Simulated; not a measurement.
# Zr3Ti2Ni5Sn5: gaps at several levels of theory

Aim: the gap, band edges and levels at named points of Zr3Ti2Ni5Sn5.

Program: an electronic-structure code. Level of theory: DFT PBEsol, scalar-relativistic, plane waves, PAW. These are calculated values, not measurements.

That is the level of the relaxation; later steps name their own.

**1. The starting structure**

It takes space group C2 (No. 5, monoclinic). The conventional cell has a = 13.485 Å, b = 6.031 Å, c = 9.535 Å, α = 90.00°, β = 135.00°, γ = 90.00°. Around Zr (site symmetry 1) lie 4 Ni at 2.61 Å. Around Zr (site symmetry 2) lie 4 Ni at 2.61 Å. Around Ti (site symmetry 1) lie 4 Ni at 2.61 Å. Ni (site symmetry 1) has 4 Sn at 2.61 Å and 3 Zr at 2.61 Å and 1 Ti at 2.61 Å as nearest neighbours. Ni (site symmetry 1) is surrounded by 2 Ti at 2.61 Å and 4 Sn at 2.61 Å and 2 Zr at 2.61 Å. Around Ni (site symmetry 2) lie 2 Zr at 2.61 Å and 4 Sn at 2.61 Å and 2 Ti at 2.61 Å. Sn (site symmetry 1) is surrounded by 4 Ni at 2.61 Å. Only part of the 9 independent sites is listed.

As a file:

```
CELL_PARAMETERS angstrom
0.00000 6.03055 0.00000
3.01528 3.01528 6.03055
6.03055 3.01528 -3.01528
ATOMIC_POSITIONS crystal
Zr 0.00000 0.00000 0.00000
Zr 0.20000 0.20000 0.40000
Zr 0.40000 0.40000 0.80000
Ti 0.60000 0.60000 0.20000
Ti 0.80000 0.80000 0.60000
Ni 0.05000 0.30000 0.10000
Ni 0.25000 0.50000 0.50000
Ni 0.45000 0.70000 0.90000
Ni 0.65000 0.90000 0.30000
Ni 0.85000 0.10000 0.70000
Sn 0.10000 0.60000 0.20000
Sn 0.30000 0.80000 0.60000
Sn 0.50000 0.00000 0.00000
Sn 0.70000 0.20000 0.40000
Sn 0.90000 0.40000 0.80000
```

**2. A first look at the start**

Input file input.yaml:

```yaml
crystal:
  lattice:
    - [0.0, 6.03055282, 0.0]
    - [3.01527641, 3.01527641, 6.03055282]
    - [6.03055282, 3.01527641, -3.01527641]
  atoms:
    - { symbol: Zr, position: [0.0, 0.0, 0.0] }
    - { symbol: Zr, position: [0.2, 0.2, 0.4] }
    - { symbol: Zr, position: [0.4, 0.4, 0.8] }
    - { symbol: Ti, position: [0.6, 0.6, 0.2] }
    - { symbol: Ti, position: [0.8, 0.8, 0.6] }
    - { symbol: Ni, position: [0.05, 0.3, 0.1] }
    - { symbol: Ni, position: [0.25, 0.5, 0.5] }
    - { symbol: Ni, position: [0.45, 0.7, 0.9] }
    - { symbol: Ni, position: [0.65, 0.9, 0.3] }
    - { symbol: Ni, position: [0.85, 0.1, 0.7] }
    - { symbol: Sn, position: [0.1, 0.6, 0.2] }
    - { symbol: Sn, position: [0.3, 0.8, 0.6] }
    - { symbol: Sn, position: [0.5, 0.0, 0.0] }
    - { symbol: Sn, position: [0.7, 0.2, 0.4] }
    - { symbol: Sn, position: [0.9, 0.4, 0.8] }
basis:
  ecutwfc: 420
kpoints:
  mp_grid: { grid: [4, 4, 4] }
hamiltonian:
  xc: pbesol
scf:
  occupations: { method: gaussian, width: 0.1 }
output:
  forces: true
  stress: true
  eigenvalues: true
```

Launch:

```sh
$ dft run input.yaml --threads 4 --pin off --max-ram 10240MiB --backend cpu --events-out ev --progress --plain --runs-dir out
```

The log of the run (excerpt; [...] marks lines left out):

```text
Warning: RAYON_NUM_THREADS=4 ignored (pool sized by the plan → 4); use --threads N
[...]
Pseudopotentials: kind: paw
Pseudopotential: Zr, paw, valence charge 12, recommended cutoff 420 eV (normal), Zr.paw
Pseudopotential: Ti, paw, valence charge 12, recommended cutoff 420 eV (normal), Ti.paw
Pseudopotential: Ni, paw, valence charge 18, recommended cutoff 420 eV (normal), Ni.paw
Pseudopotential: Sn, paw, valence charge 14, recommended cutoff 420 eV (normal), Sn.paw
Functional definition: PBEsol
[...]
Crystal: 15 atoms, lattice volume = 274.146 Å³
Basis set: ecut = 420 eV, 5339 PW (Γ), exchange–correlation on 90×100×100 points (8 copies of the dense FFT grid, shifted against one another)
Bands: 132, of which v1, the nominal top of the filled ones, is band 110 counted from 1 (109 counted from 0)
Symmetry: 2 space group operations
Space group: C2 (ITA 5), of the structure as read, at distance tolerance 6.5e-5 Å
k-points: 24 of 64 (time reversal used)
[...]
SCF iter   1: F=—  HF=-76117.438403 eV  |F-HF|=—  |Δ(HF+E_count)|=         —  Δρ=1.79e-2  dr2=6.34e-1  ethr=1.77e-3  ⟨swp⟩=5.8  Hψ=11343  notcnv=0
[...]
SCF iter   8: F=-76117.353941 eV  HF=-76117.353941 eV  |F-HF|=2.78e-8  |Δ(HF+E_count)|=   4.36e-8  Δρ=3.28e-6  dr2=2.65e-8  ethr=4.55e-11  ⟨swp⟩=8.0  Hψ=14366  notcnv=0
[...]
SCF converged after 8 iterations
Free energy (F): -76117.353941 eV
[...]
E sigma→0 (E₀):  -76117.353933 eV
Entropy (-TS):   -0.000017 eV (-0.001 meV/atom)
Fermi energy:    13.939399 eV
[...]
--- Forces (eV/Å), atoms counted from 1 ---
  atom   1  Zr     0.00425604    -0.00138365     0.00283061
  atom   2  Zr     0.00000000     0.03489257     0.00000000
  atom   3  Zr    -0.00425604    -0.00138365    -0.00283061
  atom   4  Ti    -0.00630790    -0.01363052     0.00203478
  atom   5  Ti     0.00630790    -0.01363052    -0.00203478
  atom   6  Ni     0.26341068    -0.27033555     0.26129903
  atom   7  Ni     0.00212676    -0.00162435     0.51986631
  atom   8  Ni     0.00000000     0.53033175     0.00000000
[...]
--- Stress (GPa, compression-positive) ---
       -2.130889       0.000000      -0.017047
        0.000000      -2.080607       0.000000
       -0.017047       0.000000      -2.099505
  P = ⅓ Tr σ = -2.1037 GPa (-21.037 kbar)
--- Band table (eV; the first three rows and the last of 24) ---
[...]
```

It took 27 s on 4 threads of Arm Neoverse V1, shared host; peak memory 1.5 GiB.

Read-out: pressure -2.1 GPa, largest force 0.55 eV/Å, gap on this mesh 0.48 eV. The gap decides the next run's mesh: 8×8×8 points and a smearing of 0.02 eV.

**3. Relaxing cell and atoms**

input.yaml: that of step 2 with these lines changed.

```diff
@@ -24,3 +24,3 @@
 kpoints:
-  mp_grid: { grid: [4, 4, 4] }
+  mp_grid: { grid: [8, 8, 8] }
 hamiltonian:
@@ -28,3 +28,3 @@
 scf:
-  occupations: { method: gaussian, width: 0.1 }
+  occupations: { method: gaussian, width: 0.02 }
 output:
@@ -33 +33,10 @@
   eigenvalues: true
+  write_density: true
+  write_potential: true
+  elf: true
+  volumetric_format: npy
+relax:
+  adjacent_minimum: "off"
+  f_tol: 0.005
+  max_steps: 80
+  cell: { stress_tol: 0.05 }
```

Launch:

```sh
$ dft run input.yaml --threads 4 --pin off --max-ram 10240MiB --backend cpu --events-out ev --progress --plain --runs-dir out
```

The log of the run:

```text
Warning: RAYON_NUM_THREADS=4 ignored (pool sized by the plan → 4); use --threads N
Engine: dft, aarch64-unknown-linux-gnu
Pseudopotentials: kind: paw
Pseudopotential: Zr, paw, valence charge 12, recommended cutoff 420 eV (normal), Zr.paw
Pseudopotential: Ti, paw, valence charge 12, recommended cutoff 420 eV (normal), Ti.paw
Pseudopotential: Ni, paw, valence charge 18, recommended cutoff 420 eV (normal), Ni.paw
Pseudopotential: Sn, paw, valence charge 14, recommended cutoff 420 eV (normal), Sn.paw
Functional definition: PBEsol
  exchange = pbesol_x
  correlation = pbesol_c
Crystal: 15 atoms, lattice volume = 274.146 Å³
Basis set: ecut = 420 eV, 5339 PW (Γ), exchange–correlation on 90×100×100 points (8 copies of the dense FFT grid, shifted against one another)
Bands: 132, of which v1, the nominal top of the filled ones, is band 110 counted from 1 (109 counted from 0)
Symmetry: 2 space group operations
Space group: C2 (ITA 5), of the structure as read, at distance tolerance 6.5e-5 Å
k-points: 150 of 512 (time reversal used)
Non-local potential: Zr, projectors of the file, l = 0: 3, l = 1: 2, l = 2: 2, l = 3: 2
Non-local potential: Ti, projectors of the file, l = 0: 3, l = 1: 2, l = 2: 3, l = 3: 1
Non-local potential: Ni, projectors of the file, l = 0: 3, l = 1: 2, l = 2: 3, l = 3: 1
Non-local potential: Sn, projectors of the file, l = 0: 2, l = 1: 2, l = 2: 2, l = 3: 2
PAW form: soft (Blöchl's): semilocal exchange-correlation on the pseudo side does not see the compensation charge
PAW frozen core: Zr, regenerated for the run's functional, and the local potential with it (the file was generated under x = pbe(κ = 0.804, μ = 0.2195149727645171), c = pbe(β = 0.06672455060314922))
PAW frozen core: Ti, regenerated for the run's functional, and the local potential with it (the file was generated under x = pbe(κ = 0.804, μ = 0.2195149727645171), c = pbe(β = 0.06672455060314922))
PAW frozen core: Ni, regenerated for the run's functional, and the local potential with it (the file was generated under x = pbe(κ = 0.804, μ = 0.2195149727645171), c = pbe(β = 0.06672455060314922))
PAW frozen core: Sn, regenerated for the run's functional, and the local potential with it (the file was generated under x = pbe(κ = 0.804, μ = 0.2195149727645171), c = pbe(β = 0.06672455060314922))
PAW one-centre angular grid: Zr, 590 points (default); XC on 64 Gauss nodes
PAW one-centre angular grid: Ti, 590 points (default); XC on 64 Gauss nodes
PAW one-centre angular grid: Ni, 590 points (default); XC on 64 Gauss nodes
PAW one-centre angular grid: Sn, 590 points (default); XC on 64 Gauss nodes
Initial density: superposition of atomic densities (neutral atoms: chi_scale 0, normalization atom), corrected by the library's trained network
Initial wavefunctions: pseudopotential atomic-orbital guess
Functional: x = pbesol(κ = 0.804, μ = 0.12345679012345678), c = pbesol(β = 0.046)
SCF iter   1: F=—  HF=-76117.440917 eV  |F-HF|=—  |Δ(HF+E_count)|=         —  Δρ=1.80e-2  dr2=6.40e-1  ethr=1.77e-3  ⟨swp⟩=5.9  Hψ=70420  notcnv=0  defer=183
preconditioner: auto → Resta (q_TF=auto, 2.630 Å⁻¹)  ε∞=5.5  [insulator: Δε(μ)=0.531 eV  Ē_g=13.342 eV  σ=0.020 eV  W_gap=1.00  n_scr=86 (ndim 8)  ℏωp=28.2 eV  f_vac=0.007  D(μ)=0.00/eV (n_scr^D=0)  ε∞_Penn≈5.5]
SCF iter   2: F=—  HF=-76117.362861 eV  |F-HF|=—  |Δ(HF+E_count)|=   7.81e-2  Δρ=3.74e-3  dr2=5.65e-2  ethr=2.91e-4  ⟨swp⟩=2.0  Hψ=26936  notcnv=0  defer=2195
SCF iter   3: F=—  HF=-76117.357032 eV  |F-HF|=—  |Δ(HF+E_count)|=   5.83e-3  Δρ=1.24e-3  dr2=7.29e-3  ethr=2.57e-5  ⟨swp⟩=2.0  Hψ=20353  notcnv=0  defer=2195
SCF iter   4: F=—  HF=-76117.356140 eV  |F-HF|=—  |Δ(HF+E_count)|=   8.93e-4  Δρ=1.99e-4  dr2=1.14e-4  ethr=3.31e-6  ⟨swp⟩=2.0  Hψ=24046  notcnv=0  defer=2195
SCF iter   5: F=—  HF=-76117.356154 eV  |F-HF|=—  |Δ(HF+E_count)|=   1.42e-5  Δρ=1.01e-4  dr2=2.16e-5  ethr=5.18e-8  ⟨swp⟩=2.0  Hψ=34105  notcnv=0  defer=2195
SCF iter   6: F=—  HF=-76117.356354 eV  |F-HF|=—  |Δ(HF+E_count)|=   2.00e-4  Δρ=4.03e-5  dr2=3.53e-6  ethr=9.84e-9  ⟨swp⟩=2.0  Hψ=34994  notcnv=0  defer=2195
SCF iter   7: F=—  HF=-76117.356354 eV  |F-HF|=—  |Δ(HF+E_count)|=   3.87e-8  Δρ=1.97e-5  dr2=8.66e-7  ethr=1.61e-9  ⟨swp⟩=2.0  Hψ=23568  notcnv=0  defer=2195
SCF iter   8: F=-76117.356354 eV  HF=-76117.356354 eV  |F-HF|=3.84e-8  |Δ(HF+E_count)|=   4.56e-8  Δρ=3.46e-6  dr2=2.93e-8  ethr=4.55e-11  ⟨swp⟩=11.5  Hψ=156204  notcnv=0
SCF 1 converged in 8 iterations: F = -76117.356354 eV  dr2 = 2.93e-8
relax step   1: F+E_penalty+E_count = -76117.35635400 eV  Δ(F+E_penalty+E_count) = +0.000e0 eV  max|allowed force component| = 5.301e-1 eV/Å  Δτ_max = 0.0000 Å  P = -2.104 GPa  Ω = 274.146 Å³  (8 SCF iters, dr2 threshold 1.00e-7 eV, accepted)
[... 13 lines left out ...]
relax step   2: F+E_penalty+E_count = -76117.44594726 eV  Δ(F+E_penalty+E_count) = -8.959e-2 eV  max|allowed force component| = 3.361e-1 eV/Å  Δτ_max = 0.0698 Å  P = +1.483 GPa  Ω = 266.592 Å³  energy of the carried Pulay correction = +2.300e-3 eV  (6 SCF iters, dr2 threshold 1.50e-6 eV, accepted)
[... 12 lines left out ...]
relax step   3: F+E_penalty+E_count = -76117.48413615 eV  Δ(F+E_penalty+E_count) = -3.819e-2 eV  max|allowed force component| = 1.034e-1 eV/Å  Δτ_max = 0.0313 Å  P = +0.262 GPa  Ω = 268.860 Å³  energy of the carried Pulay correction = +1.602e-3 eV  (6 SCF iters, dr2 threshold 1.50e-6 eV, accepted)
[... 12 lines left out ...]
relax step   4: F+E_penalty+E_count = -76117.48738104 eV  Δ(F+E_penalty+E_count) = -3.245e-3 eV  max|allowed force component| = 5.028e-3 eV/Å  Δτ_max = 0.0089 Å  P = -0.002 GPa  Ω = 269.367 Å³  energy of the carried Pulay correction = +1.447e-3 eV  (6 SCF iters, dr2 threshold 6.69e-7 eV, accepted)
[... 11 lines left out ...]
relax step   5: F+E_penalty+E_count = -76117.48739969 eV  Δ(F+E_penalty+E_count) = -1.865e-5 eV  max|allowed force component| = 7.182e-4 eV/Å  Δτ_max = 0.0008 Å  P = -0.001 GPa  Ω = 269.365 Å³  energy of the carried Pulay correction = +1.448e-3 eV  (6 SCF iters, accepted)
[... 17 lines left out ...]
relax step   6: F+E_penalty+E_count = -76117.48594664 eV  Δ(F+E_penalty+E_count) = +1.453e-3 eV  max|allowed force component| = 7.201e-4 eV/Å  Δτ_max = 0.0000 Å  P = +0.001 GPa  Ω = 269.365 Å³  stress off target by 2.42e-3 GPa  SCF on the basis re-selected at this cell (its energy is not comparable with the rows above)  (9 SCF iters)
basis re-selected at this cell: Δ(F+E_penalty+E_count) = +1.453e-3 eV, ΔP = +0.002 GPa vs the last step (what re-selecting the basis moved, of the pressure what is left beyond the Pulay correction that the steps carried, after the strain that the cell walked since its last selection, with what the two solves' SCF thresholds leave and, on support functions, any second-order correction that the steps lacked; it is no measure of the basis error at this ecutwfc). This SCF's stress stands 2.42e-3 GPa from its target on what of the cell is left free (relax.cell.stress_tol is 5.00e-2 GPa) and its largest allowed force component is 7.20e-4 eV/Å (relax.f_tol is 5.00e-3 eV/Å): within both
SCF converged after 9 iterations
Free energy (F): -76117.485947 eV
Harris-Foulkes:  -76117.485947 eV  (|F-HF|=1.46e-11)
Internal energy: -76117.485947 eV  (E = F + TS)
E sigma→0 (E₀):  -76117.485947 eV
Fermi energy:    14.247184 eV
--- Per-component energies (eV) ---
  E_band       = -2495.921890
  E_kinetic    = 3923.956835
  E_local      = -29744.247633  (includes V_loc(G=0)·N_el)
  E_nonlocal   = 3285.883801
  E_hartree    = 13448.253245
  E_xc         = -3003.372883
  E_vxc        = -1860.433018  (∫ρ·V_xc dr)
  E_paw        = -39058.188530  (= ΣΔE_a)
  E_vpaw       = -4997.591222  (= ΣTr[D̂ρ^β])
  E_aug_tail   = 0.002864  (compensation charges beyond the density's cutoff)
  E_ewald      = -24972.960219
  E_core_change = 3.186573  (= ΣΔE_core)
  E_smearing   = -0.000000  (= −TS)
  E_closure    = -0.000000  (closes the sum)
  Σ components = -76117.485947   (vs F -76117.485947, Δ=0.00e0)
--- Forces (eV/Å), atoms counted from 1 ---
  atom   1  Zr     0.00008965    -0.00002058    -0.00054136
  atom   2  Zr    -0.00000000    -0.00072010     0.00000000
  atom   3  Zr    -0.00008965    -0.00002058     0.00054136
  atom   4  Ti     0.00053974     0.00036623     0.00024196
  atom   5  Ti    -0.00053974     0.00036623    -0.00024196
  atom   6  Ni     0.00057113    -0.00007833    -0.00002174
  atom   7  Ni    -0.00021885     0.00029642    -0.00013255
  atom   8  Ni    -0.00000000     0.00004183    -0.00000000
  atom   9  Ni     0.00021885     0.00029642     0.00013255
  atom  10  Ni    -0.00057113    -0.00007833     0.00002174
  atom  11  Sn    -0.00047160    -0.00019910    -0.00044418
  atom  12  Sn     0.00047160    -0.00019910     0.00044418
  atom  13  Sn     0.00011014     0.00004635     0.00002705
  atom  14  Sn     0.00000000    -0.00014369     0.00000000
  atom  15  Sn    -0.00011014     0.00004635    -0.00002705
  max |Σ_I F_I| component: 2.66e-9 eV/Å
--- Stress (GPa, compression-positive) ---
       -0.000045      -0.000000       0.001678
       -0.000000       0.000711       0.000000
        0.001678       0.000000       0.001275
  P = ⅓ Tr σ = 0.0006 GPa (0.006 kbar)
--- Band table (eV; the first three rows and the last of 150) ---
  k-point 0: bands = ["-88.7836", "-88.7836", "-88.7667", "-88.7667", "-88.7659", "-49.3358", "-49.3358", "-49.3300", "-49.3298", "-49.3189", "-49.3187", "-49.3180", "-49.3179", "-49.3150", "-49.3115", "-49.3076", "-49.3074", "-49.3043", "-49.3043", "-49.3025", "-42.6423", "-42.6417", "-34.3934", "-34.3901", "-34.3890", "-19.0102", "-19.0079", "-19.0063", "-19.0035", "-19.0031", "-18.9996", "-12.5453", "-12.5368", "-12.5273", "-12.5269", "-12.5246", "-12.5234", "-12.5061", "-12.5051", "-12.5009", "-6.3989", "-6.3915", "-6.3915", "-6.3843", "-6.3736", "-6.3723", "-6.3720", "-6.3676", "-6.3661", "-6.3636", "-6.3608", "-6.3605", "-6.3579", "-6.3545", "-6.3529", "-6.3509", "-6.3418", "-6.3371", "-6.3360", "-6.3347", "-6.3333", "-6.3296", "-6.3285", "-6.3246", "-6.3193", "4.4378", "6.5846", "6.6472", "6.7298", "6.8082", "9.9139", "9.9542", "10.0270", "10.0580", "10.6732", "10.7457", "10.8760", "10.8986", "11.4789", "11.4973", "11.5296", "11.5492", "11.5791", "11.5882", "11.5908", "11.8786", "11.8862", "11.9973", "12.0131", "12.0556", "12.0617", "12.1491", "12.1505", "12.1690", "12.1772", "12.2858", "12.3018", "12.3190", "12.3221", "12.5614", "12.5760", "12.6132", "12.6249", "13.3515", "13.3847", "13.4287", "13.4308", "13.9958", "14.0039", "14.0059", "15.3734", "15.4276", "15.4416", "15.4727", "15.6015", "15.7057", "15.7167", "15.7920", "15.9788", "16.2211", "16.3395", "16.3678", "16.3909", "16.4462", "16.4830", "16.6248", "16.8589", "17.0393", "17.2595", "17.4678", "17.5299", "17.5322"]
[... 3 lines left out ...]
--- Relaxed structure (5 steps of the walk, 5 accepted, 1 SCFs on fresh bases) ---
  F+E_penalty+E_count = -76117.48594664 eV   max|allowed force component| = 7.201e-4 eV/Å   (the final SCF, on the basis selected at the relaxed cell)
  cell:  # Å, volume = 269.3646 Å³
    - [2.6735685058345443e-19, 6.000966486676894, 1.3181200424185538e-20]
    - [2.995192067693247, 3.000483243338447, 5.993335766260791]
    - [5.991571392372867, 3.000483243338447, -2.997261511623582]
  atoms:
    - { symbol: Zr, position: [0.0005466407187379415, 0.0016246698335489556, -0.0023440301361917163] }
    - { symbol: Zr, position: [0.19810078508067794, 0.2, 0.40000000000000013] }
    - { symbol: Zr, position: [0.3998272804160952, 0.39837533016645116, 0.802344030136192] }
    - { symbol: Ti, position: [0.6013619645880104, 0.5984845490988701, 0.20070001505891874] }
    - { symbol: Ti, position: [0.8005465287457988, 0.8015154509011299, 0.5992999849410815] }
    - { symbol: Ni, position: [0.04110412145473047, 0.3061013549627909, 0.10238461471437584] }
    - { symbol: Ni, position: [0.24850536617889096, 0.5061861450483508, 0.4973062121255236] }
    - { symbol: Ni, position: [0.4565348594899097, 0.7, 0.9000000000000001] }
    - { symbol: Ni, position: [0.6519977233527652, 0.8938138549516491, 0.30269378787447665] }
    - { symbol: Ni, position: [0.8495900911318971, 0.09389864503720902, 0.6976153852856243] }
    - { symbol: Sn, position: [0.09888065018844662, 0.6036903161669467, 0.20333655060089448] }
    - { symbol: Sn, position: [0.30590751695628776, 0.7963096838330532, 0.5966634493991055] }
    - { symbol: Sn, position: [0.5038684393102054, -0.007185778269830273, 0.00036008606916753576] }
    - { symbol: Sn, position: [0.696185285278003, 0.2, 0.40000000000000013] }
    - { symbol: Sn, position: [0.8970427471095431, 0.4071857782698304, 0.7996399139308328] }
```

It took 26 min on 4 threads of Arm Neoverse V1, shared host; peak memory 3.8 GiB.

The steps of the relaxation:

| step | energy from step 1 (eV/cell) | largest force component (eV/Å) | pressure (GPa) | volume (Å³) |
| --- | --- | --- | --- | --- |
| 1 | 0.0000 | 0.5301 | -2.10 | 274.15 |
| 2 | -0.0896 | 0.3361 | 1.48 | 266.59 |
| 3 | -0.1278 | 0.1034 | 0.26 | 268.86 |
| 4 | -0.1310 | 0.0050 | 0.00 | 269.37 |
| 5 | -0.1310 | 0.0007 | 0.00 | 269.36 |
| 6 | -0.1296 | 0.0007 | 0.00 | 269.36 |

Step 1 is the start. Step 6 repeats the geometry before it on a plane-wave basis chosen anew for that cell, so its energy need not be comparable with the rows above.

Lengths and angles in the start's conventional setting:

|  | before | after | change |
| --- | --- | --- | --- |
| a (Å) | 13.485 | 13.399 | -0.6 % |
| b (Å) | 6.031 | 6.001 | -0.5 % |
| c (Å) | 9.535 | 9.473 | -0.7 % |
| β (°) | 135.00 | 134.99 | 0.0 % |
| volume (Å³/atom) | 18.28 | 17.96 | -1.7 % |
| shortest distance (Å) | 2.611 | 2.534 | -3.0 % |
| space group (0.01 Å) | C2 | C2 | same |

The run keeps the 2 symmetry operations of the start, so it could not have lowered the symmetry.

The maps below are laid out on this run's own conventional cell (a, b, c = 13.399, 6.001, 9.473 Å).

Density in a lattice plane of the grid's cell (edges 13.40 and 9.47 Å, at 0.002 of the third edge), which holds Zr and Ti and Sn.

Values in e/Å³, 8 rows by 12 columns:
```
 0.28  0.90  2.79  0.19  0.19  0.69  0.31  1.05  2.72  0.17  0.17  1.06
 0.45  8.76  0.30  0.45  0.24  0.17  0.44  4.12  0.25  0.39  0.27  0.16
 0.32  0.21  2.62  3.71  0.18  0.21  0.28  0.19  2.80  4.17  0.19  0.18
 0.16  0.35  2.12  0.23  1.65  0.40  0.15  0.42  2.39  0.22  2.01  0.25
 0.36  0.19  0.18  4.26  3.38  0.18  0.20  0.22  0.18  4.63  3.02  0.22
 0.43  0.16  0.29  0.49  0.21  7.66  0.28  0.18  0.20  0.27  0.30  9.60
 0.28  0.91  0.18  0.16  3.04  0.68  0.36  1.02  0.19  0.19  2.68  0.78
 2.75  0.37  0.22  0.21  0.17  0.40 16.30  0.41  0.18  0.24  0.23  0.42
```
Columns run along the first of these edges and rows up along the second, over one cell in 12 and 8 even steps from the bottom left corner. Atoms in the plane (fractional): Zr at (1.00, 1.00), Zr at (0.60, 0.80), Zr at (0.20, 0.60), Ti at (0.80, 0.40), Ti at (0.40, 0.20), Sn at (0.30, 0.40), Sn at (0.90, 0.20), Sn at (0.50, 0.01), Sn at (0.10, 0.80), Sn at (0.70, 0.59).

ELF in the same plane.

Values, 8 rows by 12 columns:
```
0.14 0.30 0.16 0.45 0.43 0.31 0.38 0.54 0.79 0.30 0.32 0.56
0.32 0.01 0.40 0.26 0.14 0.43 0.26 0.59 0.15 0.33 0.41 0.37
0.36 0.42 0.77 0.78 0.34 0.45 0.14 0.28 0.17 0.09 0.44 0.35
0.38 0.19 0.78 0.29 0.23 0.35 0.38 0.33 0.18 0.39 0.56 0.12
0.37 0.28 0.44 0.09 0.14 0.36 0.12 0.46 0.38 0.65 0.57 0.47
0.32 0.38 0.41 0.32 0.19 0.45 0.12 0.40 0.20 0.11 0.39 0.01
0.14 0.50 0.36 0.36 0.60 0.26 0.35 0.28 0.45 0.46 0.16 0.30
0.01 0.21 0.45 0.37 0.27 0.34 0.00 0.35 0.20 0.31 0.49 0.23
```
Columns run along the first of these edges and rows up along the second, over one cell in 12 and 8 even steps from the bottom left corner. Atoms in the plane (fractional): Zr at (1.00, 1.00), Zr at (0.60, 0.80), Zr at (0.20, 0.60), Ti at (0.80, 0.40), Ti at (0.40, 0.20), Sn at (0.30, 0.40), Sn at (0.90, 0.20), Sn at (0.50, 0.01), Sn at (0.10, 0.80), Sn at (0.70, 0.59).

Both are smooth fields of the valence electrons: close to the nuclei they are not physical.

The highest ELF values outside the cores: 0.50 between the atoms, 1.5 Å from Sn.

(Continued in part 2 of 2.)
